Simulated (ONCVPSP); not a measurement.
**Fr: variants of one ONCV potential**

Aim: generate and test one potential in full, then change one design choice at a time and see what happens to hardness, ghosts and transferability.

Program: ONCVPSP 4.0.1.1 (patched build). Reference atom: PBEsol, scalar-relativistic, spherical and spin-unpolarised. All values are calculated.

2 further runs of the same task are left out: 2 that didn't finish.

## (1) The design

Typed settings, in words:

- element: francium (Fr, Z = 87)
- type: optimised norm-conserving Vanderbilt (ONCV)
- frozen core: [Xe] 4f14 5d10
- valence charge: 9
- reference configuration: 6s2 6p6 7s1
- partial waves: 6s+7s: rc 3.25 bohr, ncon 3, nbas 6, qcut 3.6 1/bohr, 2 projectors; 6p: rc 3.15 bohr, ncon 4, nbas 8, qcut 3.9 1/bohr, 2 projectors, debl 1.8 Ha; d scattering state at 0.13 Ha: rc 3.10 bohr, ncon 5, nbas 8, qcut 3.6 1/bohr, 2 projectors, debl 3.1 Ha
- local potential: polynomial inside 2.05 bohr (lpopt 3, dvloc0 3 Ha)
- core correction: not asked for

## (2) Generation of the first potential

The input, Fr.dat:

```
# ATOM AND REFERENCE CONFIGURATION
# atsym  z   nc   nv     iexc    psfile
  Fr 87.00   13    3  -116133      upf
#
#   n    l    f
    1    0    2.00
    2    0    2.00
    2    1    6.00
    3    0    2.00
    3    1    6.00
    3    2   10.00
    4    0    2.00
    4    1    6.00
    4    2   10.00
    4    3   14.00
    5    0    2.00
    5    1    6.00
    5    2   10.00
    6    0    2.00
    6    1    6.00
    7    0    1.00
#
# PSEUDOPOTENTIAL AND OPTIMIZATION
# lmax
    2
#
#   l,   rc,      ep,       ncon, nbas, qcut
    0    3.25    0.00    3    6    3.60
    1    3.15    0.00    4    8    3.90
    2    3.10    0.13    5    8    3.60
#
# LOCAL POTENTIAL
# lloc, lpopt,  rc(5),   dvloc0
    4    3    2.05    3.00
#
# VANDERBILT-KLEINMAN-BYLANDER PROJECTORs
# l, nproj, debl
    0    2    1.10
    1    2    1.80
    2    2    3.10
#
# MODEL CORE CHARGE
# icmod, fcfact, rcfact
    0    0.00    0.00
#
# LOG DERIVATIVE ANALYSIS
# epsh1, epsh2, depsh
   -3.00    5.00    0.02
#
# OUTPUT GRID
# rlmax, drl
    6.00    0.01
#
# TEST CONFIGURATIONS
# ncnf
    4
# nvcnf
#   n    l    f
    3
    6    0    2.00
    6    1    6.00
    7    0    0.00
#
    3
    6    0    2.00
    6    1    6.00
    7    0    0.50
#
    4
    6    0    2.00
    6    1    6.00
    7    0    0.00
    7    1    1.00
#
    3
    6    0    2.00
    6    1    5.00
    7    0    1.00
#
```

Command:

```console
$ oncvpsp.x < Fr.dat > Fr.out
```

Output in Fr.out (without the consistency checks and plot data):

```text
ONCVPSP  (Optimized Norm-Conservinng Vanderbilt PSeudopotential)
scalar-relativistic version 4.0.1.1, modified

#   n    l    f        energy (Ha)
    1    0    2.00    -3.7258929E+03
    2    0    2.00    -6.8161316E+02
    2    1    6.00    -5.7597133E+02
    3    0    2.00    -1.6812709E+02
    3    1    6.00    -1.3837012E+02
    3    2   10.00    -1.1037925E+02
    4    0    2.00    -4.0662511E+01
    4    1    6.00    -3.0927027E+01
    4    2   10.00    -2.0402502E+01
    4    3   14.00    -8.9750435E+00
    5    0    2.00    -8.1506278E+00
    5    1    6.00    -5.2736654E+00
    5    2   10.00    -2.1173089E+00
    6    0    2.00    -1.0485650E+00
    6    1    6.00    -4.4997080E-01
    7    0    1.00    -7.9745428E-02

Reference configufation results
  iterations    26
  all-electron total energy (Ha)   -2.42524199D+04

Begin loop to  construct optimized pseudo wave functions
and semi-local pseudopoentials for all angular momenta

Calculating optimized projector #   1

 for l=   0

    Fraction of norm inside rc  0.983459
    Optimizing pswf for qcut=   3.60 a_B^-1,  ecut=   6.50 Ha
    Residual kinetic energy error=  1.16D-06 Ha

    Energy error per electron        Cutoff
         Ha          eV             Ha
         0.01000     0.27211        1.47
         0.00100     0.02721        2.39
         0.00010     0.00272        4.44
         0.00001     0.00027        5.41

Calculating optimized projector #   2

 for l=   0

    Fraction of norm inside rc  0.097618
    Optimizing pswf for qcut=   3.60 a_B^-1,  ecut=   6.50 Ha
    Residual kinetic energy error=  2.20D-06 Ha

    Energy error per electron        Cutoff
         Ha          eV             Ha
         0.01000     0.27211        1.17
         0.00100     0.02721        1.96
         0.00010     0.00272        4.66
         0.00001     0.00027        5.75

   Wellstate for l =  1  n =  8
     eigenvalue =   1.3500
     asymptotic potential =   1.8500
     half-point radius =  4.8950

Calculating optimized projector #   1

 for l=   1

    Fraction of norm inside rc  0.870957
    Optimizing pswf for qcut=   3.90 a_B^-1,  ecut=   7.59 Ha
    Residual kinetic energy error=  2.39D-06 Ha

    Energy error per electron        Cutoff
         Ha          eV             Ha
         0.01000     0.27211        2.25
         0.00100     0.02721        3.05
         0.00010     0.00272        4.75
         0.00001     0.00027        6.84

Calculating optimized projector #   2

 for l=   1

    Fraction of norm inside rc  0.293891
    Optimizing pswf for qcut=   3.90 a_B^-1,  ecut=   7.59 Ha
    Residual kinetic energy error=  1.05D-04 Ha

    Energy error per electron        Cutoff
         Ha          eV             Ha
         0.01000     0.27211        3.42
         0.00100     0.02721        5.33
         0.00010     0.00272        7.92
         0.00001     0.00027       25.12

   Wellstate for l =  2  n =  7
     eigenvalue =   0.1300
     asymptotic potential =   0.6300
     half-point radius = 15.0938

   Wellstate for l =  2  n =  9
     eigenvalue =   3.2300
     asymptotic potential =   3.7300
     half-point radius =  4.9503

Calculating optimized projector #   1

 for l=   2

    Fraction of norm inside rc  0.162039
    Optimizing pswf for qcut=   3.61 a_B^-1,  ecut=   6.50 Ha
    Residual kinetic energy error=  1.29D-05 Ha

    Energy error per electron        Cutoff
         Ha          eV             Ha
         0.01000     0.27211        1.61
         0.00100     0.02721        2.49
         0.00010     0.00272        3.66
         0.00001     0.00027        7.28

Calculating optimized projector #   2

 for l=   2

    Fraction of norm inside rc  0.221569
    Optimizing pswf for qcut=   3.61 a_B^-1,  ecut=   6.50 Ha
    Residual kinetic energy error=  1.10D-02 Ha

    Energy error per electron        Cutoff
         Ha          eV             Ha
         0.01000     0.27211        6.39
         0.00100     0.02721       11.06
         0.00010     0.00272       23.81
         0.00001     0.00027       27.22

Construct Vanderbilt / Kleinmman-Bylander projectors

B matrix Hermiticity error, ll=   0
   1   2    5.3072E-05

  Orthonormal projector coefficients  5.4309E-01 -4.0679E-01

B matrix Hermiticity error, ll=   1
   1   2   -1.4331E-04

  Orthonormal projector coefficients  2.3220E+00  5.5116E-01

B matrix Hermiticity error, ll=   2
   1   2   -6.5540E-05

  Orthonormal projector coefficients  1.1408E+00  4.0093E-01

Pseudoatom total energy  -19.571578

Diagnostic tests using Vanderbilt-Kleinman-Bylander pseudopotentials
  1 or more projectors used as specified by nproj input data

   l    rcore       rmatch      e in        delta e   norm test  slope test

   0   3.2657132   3.3648674  -1.0485650   0.0000013   1.0001287   1.0001219
   0   3.2657132   3.3648674  -0.0797454   0.0000016   1.0000248   0.9999849

   1   3.1505775   3.2462358  -0.4499708  -0.0000002   1.0000568   1.0000592
   1   3.1505775   3.2462358   1.3500292   0.0000101   1.0002107   1.0002107

   2   3.1131081   3.2076288   0.1300000   0.0000008   1.0000286   1.0000286
   2   3.1131081   3.2076288   3.2300000   0.0000124   1.0001310   1.0001310

 Testing for bound ghosts
   n   l    E NL Schr. Eq   E Basis Diag.   E Cutoff

   1   0       -1.048564       -1.048455     12.17
   2   0       -0.079744       -0.071040     12.17

   2   1       -0.449971       -0.449965     30.60

   3   2       -0.007607        0.011806     35.48

 Testing for highly-localized positive-energy ghosts
       l    <radius>/rc     E Basis Diag.   E Cutoff

Test configuration 0

   n   l     f        eae           eps        diff
   1   0  2.0000-3725.89292583
   2   0  2.0000 -681.61315925
   2   1  6.0000 -575.97132875
   3   0  2.0000 -168.12708931
   3   1  6.0000 -138.37012183
   3   2 10.0000 -110.37925153
   4   0  2.0000  -40.66251118
   4   1  6.0000  -30.92702658
   4   2 10.0000  -20.40250219
   4   3 14.0000   -8.97504346
   5   0  2.0000   -8.15062782
   5   1  6.0000   -5.27366543
   5   2 10.0000   -2.11730889
   6   0  2.0000   -1.04856500   -1.04856375    1.25D-06
   6   1  6.0000   -0.44997080   -0.44997098   -1.78D-07
   7   0  1.0000   -0.07974543   -0.07974384    1.59D-06

    Total energies and differences
      AE_ref= -2.42524199D+04  AE_tst= -2.42524199D+04  dif=  0.00D+00
      PS_ref= -1.95715776D+01  PS_tst= -1.95715776D+01  dif= -1.78D-14
      PSP excitation error=  1.78D-14

Test configuration 1

   n   l     f        eae           eps        diff
   1   0  2.0000-3726.08800031
   2   0  2.0000 -681.80819298
   2   1  6.0000 -576.16634395
   3   0  2.0000 -168.32215060
   3   1  6.0000 -138.56517940
   3   2 10.0000 -110.57431086
   4   0  2.0000  -40.85754523
   4   1  6.0000  -31.12204959
   4   2 10.0000  -20.59751623
   4   3 14.0000   -9.17005460
   5   0  2.0000   -8.34547495
   5   1  6.0000   -5.46841937
   5   2 10.0000   -2.31187002
   6   0  2.0000   -1.24264738   -1.24305496   -4.08D-04
   6   1  6.0000   -0.64120160   -0.64119173    9.87D-06

    Total energies and differences
      AE_ref= -2.42524199D+04  AE_tst= -2.42522740D+04  dif=  1.46D-01
      PS_ref= -1.95715776D+01  PS_tst= -1.94256338D+01  dif=  1.46D-01
      PSP excitation error= -1.14D-05

Test configuration 2

   n   l     f        eae           eps        diff
   1   0  2.0000-3725.98442620
   2   0  2.0000 -681.70464425
   2   1  6.0000 -576.06280693
   3   0  2.0000 -168.21858461
   3   1  6.0000 -138.46161576
   3   2 10.0000 -110.47074608
   4   0  2.0000  -40.75399664
   4   1  6.0000  -31.01850798
   4   2 10.0000  -20.49398029
   4   3 14.0000   -9.06652049
   5   0  2.0000   -8.24204451
   5   1  6.0000   -5.36504755
   5   2 10.0000   -2.20861867
   6   0  2.0000   -1.13973534   -1.13987488   -1.40D-04
   6   1  6.0000   -0.54016417   -0.54015064    1.35D-05
   7   0  0.5000   -0.14481288   -0.14481360   -7.20D-07

    Total energies and differences
      AE_ref= -2.42524199D+04  AE_tst= -2.42523640D+04  dif=  5.59D-02
      PS_ref= -1.95715776D+01  PS_tst= -1.95156863D+01  dif=  5.59D-02
      PSP excitation error= -3.45D-06

Test configuration 3

   n   l     f        eae           eps        diff
   1   0  2.0000-3725.94870823
   2   0  2.0000 -681.66897305
   2   1  6.0000 -576.02711869
   3   0  2.0000 -168.18297198
   3   1  6.0000 -138.42600092
   3   2 10.0000 -110.43513146
   4   0  2.0000  -40.71840415
   4   1  6.0000  -30.98291355
   4   2 10.0000  -20.45838510
   4   3 14.0000   -9.03092764
   5   0  2.0000   -8.20644821
   5   1  6.0000   -5.32942748
   5   2 10.0000   -2.17296827
   6   0  2.0000   -1.10429466   -1.10473129   -4.37D-04
   6   1  6.0000   -0.50375069   -0.50385447   -1.04D-04
   7   1  1.0000   -0.04619898   -0.04618277    1.62D-05

    Total energies and differences
      AE_ref= -2.42524199D+04  AE_tst= -2.42523614D+04  dif=  5.85D-02
      PS_ref= -1.95715776D+01  PS_tst= -1.95129897D+01  dif=  5.86D-02
      PSP excitation error= -5.70D-05

Test configuration 4

   n   l     f        eae           eps        diff
   1   0  2.0000-3726.25494372
   2   0  2.0000 -681.97344776
   2   1  6.0000 -576.33176611
   3   0  2.0000 -168.48647165
   3   1  6.0000 -138.72950872
   3   2 10.0000 -110.73863590
   4   0  2.0000  -41.02115835
   4   1  6.0000  -31.28558108
   4   2 10.0000  -20.76095613
   4   3 14.0000   -9.33340552
   5   0  2.0000   -8.50693992
   5   1  6.0000   -5.62932428
   5   2 10.0000   -2.47075471
   6   0  2.0000   -1.38021893   -1.38353428   -3.32D-03
   6   1  5.0000   -0.75768079   -0.75894723   -1.27D-03
   7   0  1.0000   -0.27470617   -0.27474261   -3.64D-05

    Total energies and differences
      AE_ref= -2.42524199D+04  AE_tst= -2.42518202D+04  dif=  6.00D-01
      PS_ref= -1.95715776D+01  PS_tst= -1.89708901D+01  dif=  6.01D-01
      PSP excitation error= -9.68D-04
```

It took 5.6 s on 1 thread of AMD EPYC 9R45, shared host.

Partial waves on a coarse radial grid (AE all-electron, PS pseudo):

| r (bohr) | 6p AE | 6p PS | 6s AE | 6s PS |
| --- | --- | --- | --- | --- |
| 0.163 | -0.0776 | 0.0130 | -0.0804 | 0.1358 |
| 0.325 | 0.2323 | 0.0508 | 0.2491 | 0.2665 |
| 0.488 | -0.1585 | 0.1110 | -0.3295 | 0.3897 |
| 0.650 | -0.3854 | 0.1884 | -0.4665 | 0.5000 |
| 0.813 | -0.2993 | 0.2785 | -0.1694 | 0.5951 |
| 0.975 | -0.0553 | 0.3736 | 0.2372 | 0.6710 |
| 1.138 | 0.2144 | 0.4681 | 0.5739 | 0.7263 |
| 1.300 | 0.4403 | 0.5544 | 0.7851 | 0.7593 |
| 1.463 | 0.6048 | 0.6278 | 0.8840 | 0.7702 |
| 1.625 | 0.7074 | 0.6830 | 0.8987 | 0.7601 |
| 1.788 | 0.7599 | 0.7184 | 0.8586 | 0.7311 |
| 1.950 | 0.7732 | 0.7329 | 0.7872 | 0.6868 |
| 2.113 | 0.7584 | 0.7277 | 0.7006 | 0.6305 |
| 2.275 | 0.7250 | 0.7054 | 0.6107 | 0.5668 |
| 2.438 | 0.6794 | 0.6692 | 0.5232 | 0.4990 |
| 2.600 | 0.6277 | 0.6235 | 0.4431 | 0.4315 |
| 2.763 | 0.5729 | 0.5717 | 0.3711 | 0.3667 |
| 2.925 | 0.5184 | 0.5182 | 0.3086 | 0.3074 |
| 3.088 | 0.4653 | 0.4653 | 0.2546 | 0.2545 |
| 3.250 | 0.4155 | 0.4154 | 0.2093 | 0.2092 |
| 3.413 | 0.3689 | 0.3689 | 0.1710 | 0.1710 |
| 3.575 | 0.3265 | 0.3265 | 0.1394 | 0.1393 |
| 3.738 | 0.2878 | 0.2878 | 0.1131 | 0.1131 |
| 3.900 | 0.2532 | 0.2532 | 0.0917 | 0.0917 |
| 4.063 | 0.2221 | 0.2221 | 0.0741 | 0.0740 |
| 4.225 | 0.1947 | 0.1947 | 0.0598 | 0.0598 |

## (3) Transferability, from the output's test configurations

Energies count from the reference configuration 6s2 6p6 7s1; the error is all-electron less pseudo.

```tsv
valence configuration	charge	ΔE all-electron (eV)	error AE − PS (meV)
6s2 6p6 7s0	+1	3.971	-0.3
6s2 6p6 7s0.5	+0.5	1.521	-0.1
6s2 6p6 7s0 7p1	0	1.593	-1.6
6s2 6p5 7s1	+1	16.319	-26
```

(Continued in part 2 of 3.)
